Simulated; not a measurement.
# KCdF3: the cost of one run

Program: an electronic-structure code. Level of theory: DFT PBE, scalar-relativistic, plane waves, PAW. These are calculated values, not measurements.

## 1. The starting structure

It takes space group Pm-3m (No. 221, cubic). Conventional cell: a = 4.382 Å, b = 4.382 Å, c = 4.382 Å, α = 90.00°, β = 90.00°, γ = 90.00°. K (site symmetry m-3m) has 12 F at 3.10 Å as nearest neighbours. Around Cd (site symmetry m-3m) lie 6 F at 2.19 Å. F (site symmetry 4/mmm) has 2 Cd at 2.19 Å and 4 K at 3.10 Å as nearest neighbours.

Coordinates:

```cif
data_structure
_symmetry_space_group_name_H-M 'P 1'
_symmetry_Int_Tables_number 1
_cell_length_a 4.3821
_cell_length_b 4.3821
_cell_length_c 4.3821
_cell_angle_alpha 90.000
_cell_angle_beta 90.000
_cell_angle_gamma 90.000
_cell_volume 84.15
loop_
_atom_site_label
_atom_site_type_symbol
_atom_site_fract_x
_atom_site_fract_y
_atom_site_fract_z
_atom_site_occupancy
K1 K 0.00000 0.00000 0.00000 1
Cd1 Cd 0.50000 0.50000 0.50000 1
F1 F 0.00000 0.50000 0.50000 1
F2 F 0.50000 0.00000 0.50000 1
F3 F 0.50000 0.50000 0.00000 1
```

It goes back to an entry of the Materials Project, which need not be the stable form.

The cell is taken as given, not relaxed at this level.

## 2. The reference cell

Reference values: F = -12221.0771 eV; pressure 3.31 GPa; largest force 0.000 eV/Å; gap on the mesh 3.12 eV. It was computed beforehand with the settings of the runs below.

## 3. Next: a strain scan

The cell is strained by ε times the Voigt pattern (1, 1, 0, 0, 0, 0) (xx, yy, zz, yz, xz, xy; engineering shear), with fractional coordinates fixed (clamped ions). The stress on the pattern is the sum of the stress components weighted by it, tension positive.

## 4. Point ε = -0.1500

input.yaml

```yaml
crystal:
  lattice:
    - [3.724775667, 0.0, 0.0]
    - [0.0, 3.724775667, 0.0]
    - [0.0, 0.0, 4.38208902]
  atoms:
    - { symbol: K, position: [0.0, 0.0, 0.0] }
    - { symbol: Cd, position: [0.5, 0.5, 0.5] }
    - { symbol: F, position: [0.0, 0.5, 0.5] }
    - { symbol: F, position: [0.5, 0.0, 0.5] }
    - { symbol: F, position: [0.5, 0.5, 0.0] }
basis:
  ecutwfc: 420
kpoints:
  mp_grid: { grid: [6, 6, 6] }
hamiltonian:
  xc: pbe
scf:
  occupations: { method: gaussian, width: 0.05 }
output:
  forces: true
  stress: true
  eigenvalues: true
```

**Question.** How long does this run take on 1 thread of an Arm CPU, shared host, and how much memory does it need?

About 4 s, with a peak of 0.34 GiB.
